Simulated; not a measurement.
# N on a two-dimensional sheet of Nb₂N of the M2X type: a line through a two-coordinate scan, part 3 of 4

Aim: follow the energy of N on a two-dimensional sheet of Nb₂N of the M2X type (3 atoms of substrate and one adsorbate in a 1 × 1 cell) along one coordinate, height of N4 above the plane of Nb1, with the other held at position of N4 along the long diagonal of the hexagonal surface cell, from above Nb1 = 1.2 Å.

DFT PBE+D3(BJ), scalar-relativistic, plane waves, PAW.

### Step 6. Point (1.2 Å, 2.91 Å)

input.yaml

```yaml
crystal:
  lattice:
    - [3.1149508386, 0.0, 0.0]
    - [-1.5574754193, 2.6976265578, 0.0]
    - [0.0, 0.0, 19.2644701029]
  atoms:
    - { symbol: Nb, position: [0.3333333333, 0.6666666667, 0.3251825806] }
    - { symbol: Nb, position: [0.6666666667, 0.3333333333, 0.207636129] }
    - { symbol: "N", position: [0.0, 0.0, 0.2664093548] }
    - { symbol: "N", position: [0.5555555556, 0.4444444444, 0.4762378645], spin: 3.0 }
basis:
  ecutwfc: 420
kpoints:
  mp_grid: { grid: [9, 9, 1] }
hamiltonian:
  xc: pbe
  pseudopotentials: { kind: paw, paw: { folder: soft_1 } }
  dispersion: d3bj
scf:
  occupations: { method: gaussian, width: 0.1 }
output:
  forces: true
  eigenvalues: true
  populations: true
magnetization:
  spin_polarized: true
efield:
  axis: 3
  dipole_correction: true
  ramp_width: 0.04
```

The run is started by

```sh
dft run input.yaml --threads 1 --pin off --max-ram 3072MiB --backend cpu --events-out ev --progress --plain --runs-dir out
```

Standard output:

```text
Warning: RAYON_NUM_THREADS=1 ignored (pool sized by the plan → 1); use --threads N
Engine: dft, aarch64-unknown-linux-gnu
Pseudopotentials: kind: paw
Pseudopotential: Nb, paw, valence charge 13, recommended cutoff 420 eV (normal), <dir>
Pseudopotential: N, paw, valence charge 5, recommended cutoff 420 eV (normal), <dir>
Functional definition: PBE
  parameter kappa = 0.804
  parameter beta = 0.06672455060314922
  exchange = pbe_x(kappa = kappa, mu = beta*pi^2/3)
  correlation = pbe_c(beta = beta)
Crystal: 4 atoms, lattice volume = 161.879 Å³
Basis set: ecut = 420 eV, 3161 PW (Γ), exchange–correlation on 48×48×270 points (8 copies of the dense FFT grid, shifted against one another)
Bands: 24, of which v1, the nominal top of the filled ones, is band 18 counted from 1 (17 counted from 0)
Symmetry: 2 space group operations
k-points: 25 of 81 (time reversal used)
Non-local potential: Nb, projectors of the file, l = 0: 3, l = 1: 2, l = 2: 2, l = 3: 1
Non-local potential: N, projectors of the file, l = 0: 2, l = 1: 2, l = 2: 1
PAW form: soft (Blöchl's): semilocal exchange-correlation on the pseudo side does not see the compensation charge
PAW one-centre angular grid: Nb, 590 points (default); XC on 64 Gauss nodes
PAW one-centre angular grid: N, 110 points (default); XC on 64 Gauss nodes
Initial density: superposition of atomic densities (neutral atoms: chi_scale 0, normalization atom)
Starting moments: Σ|m| = 3 μB on 1 of 4 sites
Initial wavefunctions: pseudopotential atomic-orbital guess
Functional: x = pbe(κ = 0.804, μ = 0.2195149727645171), c = pbe(β = 0.06672455060314922)
SCF iter   1: F=—  HF=-9873.005776 eV  |F-HF|=—  |Δ(HF+E_count)|=         —  Δρ=4.35e-2 (↑4.20e-2 ↓4.35e-2)  dr2=1.94e1  dr2_m=6.60e-2  M=2.350 μB ∫|m|=2.676 μB  β_m=1.00  ethr=3.10e-3  p=-0.000 e·Å  D=-5.95e-7 V/Å  ΔV_dip=0.00 eV  dr2_dipole=5.68e-1  V_vac-E_F(+/−)=5.86/5.86 eV  ⟨swp⟩=7.4  Hψ=6329  notcnv=0
Mixer restart at iter 1: flushing history
efield: sawtooth ramp at fractional position 0.8219 (placed from the atoms, in the widest stretch of the axis that holds none; the zero of the levels goes with the place), width 0.0400; the density the first Hamiltonian is built on has a dipole p = -0.000 e·Å; the dipole correction subtracts the counter field D = -5.95e-7 V/Å, which shifts the + side's vacuum level by +0.00 eV against the − side's; the planar-averaged density in the ramp window peaks in size at 7.0e-7 e/Å³
preconditioner: auto → LDOS  [metal: Δε(μ)=0.035 eV  Ē_g=7.251 eV  σ=0.100 eV  W_gap=0.20  n_scr=12 (ndim 8)  ℏωp=12.4 eV  f_vac=0.545  D(μ)=4.20/eV (n_scr^D=12)]
spin=Collinear: LDOS preconditioning applied to the charge; magnetization (m = ρ↑ − ρ↓) channel mixes plain (no charge-response kernel on spin).
SCF iter   2: F=—  HF=-9870.522336 eV  |F-HF|=—  |Δ(HF+E_count)|=    2.48e0  Δρ=2.84e-2 (↑2.77e-2 ↓2.84e-2)  dr2=9.04e0  dr2_m=1.38e-2  M=2.169 μB ∫|m|=2.673 μB  β_m=0.57  ethr=3.10e-3  p=-0.018 e·Å  D=-2.04e-2 V/Å  ΔV_dip=0.39 eV  dr2_dipole=8.37e-1  V_vac-E_F(+/−)=5.98/5.59 eV  ⟨swp⟩=3.5  Hψ=2627  notcnv=0  defer=52
density mixer auto → msr1: a metal under ldos (density of states about μ 1.66 of a free-electron gas's, 12 screened modes)
SCF iter   3: F=—  HF=-9868.513396 eV  |F-HF|=—  |Δ(HF+E_count)|=    2.01e0  Δρ=8.61e-3 (↑7.80e-3 ↓8.61e-3)  dr2=2.36e-1  dr2_m=6.13e-2  M=2.194 μB ∫|m|=2.899 μB  β_m=0.67  ethr=3.10e-3  p=-0.075 e·Å  D=-8.34e-2 V/Å  ΔV_dip=1.61 eV  dr2_dipole=8.64e-2  V_vac-E_F(+/−)=6.52/4.91 eV  ⟨swp⟩=3.8  Hψ=2828  notcnv=0  defer=52
SCF iter   4: F=—  HF=-9868.639329 eV  |F-HF|=—  |Δ(HF+E_count)|=   1.26e-1  Δρ=3.79e-3 (↑3.50e-3 ↓3.79e-3)  dr2=4.80e-2  dr2_m=1.50e-2  M=2.256 μB ∫|m|=2.948 μB  β_m=0.76  ethr=6.56e-4  p=-0.095 e·Å  D=-1.07e-1 V/Å  ΔV_dip=2.05 eV  dr2_dipole=1.15e-2  V_vac-E_F(+/−)=6.63/4.57 eV  ⟨swp⟩=2.2  Hψ=2249  notcnv=0  defer=58
SCF iter   5: F=—  HF=-9868.653444 eV  |F-HF|=—  |Δ(HF+E_count)|=   1.41e-2  Δρ=2.06e-3 (↑1.58e-3 ↓2.06e-3)  dr2=2.53e-2  dr2_m=3.78e-3  M=2.304 μB ∫|m|=2.954 μB  β_m=0.88  ethr=1.33e-4  p=-0.092 e·Å  D=-1.03e-1 V/Å  ΔV_dip=1.99 eV  dr2_dipole=5.92e-3  V_vac-E_F(+/−)=6.63/4.65 eV  ⟨swp⟩=2.7  Hψ=2156  notcnv=0  defer=58
SCF iter   6: F=—  HF=-9868.654052 eV  |F-HF|=—  |Δ(HF+E_count)|=   6.08e-4  Δρ=7.46e-4 (↑4.10e-4 ↓7.46e-4)  dr2=1.08e-2  dr2_m=1.67e-4  M=2.296 μB ∫|m|=2.933 μB  β_m=0.79  ethr=7.03e-5  p=-0.091 e·Å  D=-1.02e-1 V/Å  ΔV_dip=1.96 eV  dr2_dipole=3.86e-3  V_vac-E_F(+/−)=6.59/4.62 eV  ⟨swp⟩=1.9  Hψ=1484  notcnv=0  defer=58
SCF iter   7: F=—  HF=-9868.653906 eV  |F-HF|=—  |Δ(HF+E_count)|=   1.47e-4  Δρ=4.16e-4 (↑2.36e-4 ↓4.16e-4)  dr2=4.01e-3  dr2_m=7.25e-5  M=2.289 μB ∫|m|=2.924 μB  β_m=0.75  ethr=3.01e-5  p=-0.090 e·Å  D=-1.01e-1 V/Å  ΔV_dip=1.94 eV  dr2_dipole=1.11e-3  V_vac-E_F(+/−)=6.57/4.63 eV  ⟨swp⟩=1.0  Hψ=1290  notcnv=0  defer=57
SCF iter   8: F=—  HF=-9868.653760 eV  |F-HF|=—  |Δ(HF+E_count)|=   1.45e-4  Δρ=1.11e-4 (↑7.95e-5 ↓1.11e-4)  dr2=7.46e-5  dr2_m=6.81e-6  M=2.271 μB ∫|m|=2.908 μB  β_m=0.84  ethr=1.11e-5  p=-0.088 e·Å  D=-9.88e-2 V/Å  ΔV_dip=1.90 eV  dr2_dipole=2.67e-5  V_vac-E_F(+/−)=6.53/4.63 eV  ⟨swp⟩=1.3  Hψ=1319  notcnv=0  defer=57
SCF iter   9: F=—  HF=-9868.653771 eV  |F-HF|=—  |Δ(HF+E_count)|=   1.10e-5  Δρ=6.12e-5 (↑3.46e-5 ↓6.12e-5)  dr2=3.72e-5  dr2_m=1.67e-6  M=2.272 μB ∫|m|=2.910 μB  β_m=0.77  ethr=2.07e-7  p=-0.089 e·Å  D=-9.92e-2 V/Å  ΔV_dip=1.91 eV  dr2_dipole=1.39e-5  V_vac-E_F(+/−)=6.54/4.62 eV  ⟨swp⟩=3.3  Hψ=2418  notcnv=0  defer=55
SCF iter  10: F=—  HF=-9868.653771 eV  |F-HF|=—  |Δ(HF+E_count)|=   1.27e-7  Δρ=2.49e-5 (↑1.55e-5 ↓2.49e-5)  dr2=6.97e-6  dr2_m=3.20e-7  M=2.271 μB ∫|m|=2.908 μB  β_m=0.88  ethr=1.03e-7  p=-0.089 e·Å  D=-9.91e-2 V/Å  ΔV_dip=1.91 eV  dr2_dipole=3.07e-6  V_vac-E_F(+/−)=6.53/4.62 eV  ⟨swp⟩=1.2  Hψ=1229  notcnv=0  defer=55
SCF iter  11: F=—  HF=-9868.653772 eV  |F-HF|=—  |Δ(HF+E_count)|=   2.73e-7  Δρ=5.59e-6 (↑5.08e-6 ↓5.59e-6)  dr2=1.58e-7  dr2_m=2.56e-8  M=2.271 μB ∫|m|=2.908 μB  β_m=0.86  ethr=1.94e-8  p=-0.089 e·Å  D=-9.90e-2 V/Å  ΔV_dip=1.91 eV  dr2_dipole=2.49e-8  V_vac-E_F(+/−)=6.53/4.63 eV  ⟨swp⟩=2.3  Hψ=1697  notcnv=0  defer=55
SCF iter  12: F=-9868.653772 eV  HF=-9868.653772 eV  |F-HF|=7.16e-9  |Δ(HF+E_count)|=   8.51e-8  Δρ=1.99e-6 (↑1.99e-6 ↓1.77e-6)  dr2=7.33e-9  dr2_m=3.54e-9  M=2.270 μB ∫|m|=2.907 μB  ethr=2.78e-10  p=-0.089 e·Å  D=-9.90e-2 V/Å  ΔV_dip=1.91 eV  dr2_dipole=1.73e-10  V_vac-E_F(+/−)=6.53/4.63 eV  ⟨swp⟩=9.8  Hψ=6945  notcnv=0
SCF 1 converged in 12 iterations: F = -9868.653772 eV  dr2 = 7.33e-9
SCF converged after 12 iterations
Magnetization: 2.2703 μB (19.1352 up, 16.8648 down)
Absolute magnetization: 2.9078 μB (∫|ρ↑−ρ↓|, with the PAW one-centre terms)
Spin contamination: 0.3263 ħ² per cell (⟨S²⟩ above its minimum at these occupations)
Per-site moments (μB) at R_I (Å): [(-0.07592608981576723, 0.8766243682555641), (0.011728838725479194, 0.876624368255564), (-0.011777339633581756, 0.876624368255564), (2.4297676802341677, 1.2849172209283513)]
Free energy (F): -9868.653772 eV
Harris-Foulkes:  -9868.653772 eV  (|F-HF|=7.16e-9)
Internal energy: -9868.638134 eV  (E = F + TS)
E sigma→0 (E₀):  -9868.645953 eV
Entropy (-TS):   -0.015637 eV (-3.909 meV/atom)
Fermi energy:    1.181514 eV
Dipole field:    D = -0.098972 V/Å  (p = -0.088541 e·Å, saw-weighted, corrected)
Work function:   Φ+ = 6.5317 eV   Φ− = 4.6250 eV
Levels:          The Fermi level and band energies are counted from a zero that moves with the ramp; work functions are not
--- Per-component energies (eV) ---
  E_band       = -670.264631
  E_kinetic    = 990.461284
  E_local      = -23677.355312  (includes V_loc(G=0)·N_el)
  E_nonlocal   = 262.764820
  E_hartree    = 11288.029916
  E_xc         = -445.060224
  E_vxc        = -544.757073  (∫ρ·V_xc dr)
  E_paw        = -6419.079129  (= ΣΔE_a)
  E_vpaw       = -274.264854  (= ΣTr[D̂ρ^β])
  E_aug_tail   = 0.001685  (compensation charges beyond the density's cutoff)
  E_efield     = 0.004382  (sawtooth field / dipole correction)
  E_vefield    = -3.175060  (∫n·V_field dr)
  E_ewald      = 8132.712487
  E_disp       = -1.118042  (pairwise vdW)
  E_smearing   = -0.015637  (= −TS)
  E_closure    = 0.000000  (closes the sum)
  Σ components = -9868.653772   (vs F -9868.653772, Δ=0.00e0)
--- Forces (eV/Å), atoms counted from 1 ---
  atom   1  Nb     0.09247101    -0.05338816     1.21944440
  atom   2  Nb    -0.01904565     0.01099601    -0.12502997
  atom   3  N      0.00511974    -0.00295589     0.11129132
  atom   4  N     -0.07856105     0.04535725    -1.20568805
  max |Σ_I F_I| component: 1.77e-5 eV/Å
--- Band table (eV; the first three rows and the last of 50) ---
  k-point 0 ↑: bands = ["-54.4151", "-54.2481", "-31.0458", "-30.1486", "-30.1478", "-30.1325", "-30.0105", "-30.0096", "-15.2858", "-12.8237", "-6.5850", "-5.3014", "-5.3000", "-1.7460", "-0.2166", "0.1957", "0.2304", "0.2797", "0.3107", "0.5376", "2.1636", "2.1806", "2.3284", "2.6635"]
  k-point 1 ↑: bands = ["-54.4012", "-54.2423", "-31.0253", "-30.2751", "-30.1798", "-30.1170", "-30.0675", "-30.0161", "-15.2316", "-12.7514", "-6.3239", "-5.4897", "-5.2413", "-1.6424", "-0.3950", "-0.0900", "0.0416", "0.2102", "0.4792", "0.5974", "1.4300", "2.1128", "2.6582", "3.0100"]
  k-point 2 ↑: bands = ["-54.3647", "-54.2287", "-30.9846", "-30.5132", "-30.2547", "-30.2424", "-30.1070", "-30.0380", "-15.1287", "-12.5599", "-5.9828", "-5.5269", "-5.1288", "-1.4749", "-1.2731", "-0.7517", "0.0628", "0.1060", "0.5002", "1.0612", "1.7110", "2.4439", "2.7929", "3.4252"]
  k-point 24 ↓: bands = ["-54.3637", "-54.2069", "-31.1053", "-30.9152", "-30.4291", "-30.4178", "-30.2361", "-30.1027", "-15.0809", "-8.2474", "-6.2563", "-5.0874", "-4.8665", "-2.4194", "0.3644", "0.8572", "1.1206", "2.3814", "2.7731", "2.7749", "3.0753", "3.4940", "3.5568", "3.9751"]
--- Löwdin populations: 4 sites ---
  site symbol       q [e]    m [muB]
     0     Nb     12.5466    -0.3039
     1     Nb     12.6441     0.0219
     2      N      5.4703    -0.0238
     3      N      5.1314     2.5914
  spilling = 0.005768 (of n_electrons = 36.000000)
```

Wall time 48 s (1 thread of Arm Neoverse N1, shared host); peak memory 0.45 GiB.

From the log: work function 6.53 eV (top face), 4.62 eV (bottom face); dipole along +c -0.089 e·Å per cell.

(Part 3 of 4 ends here.)
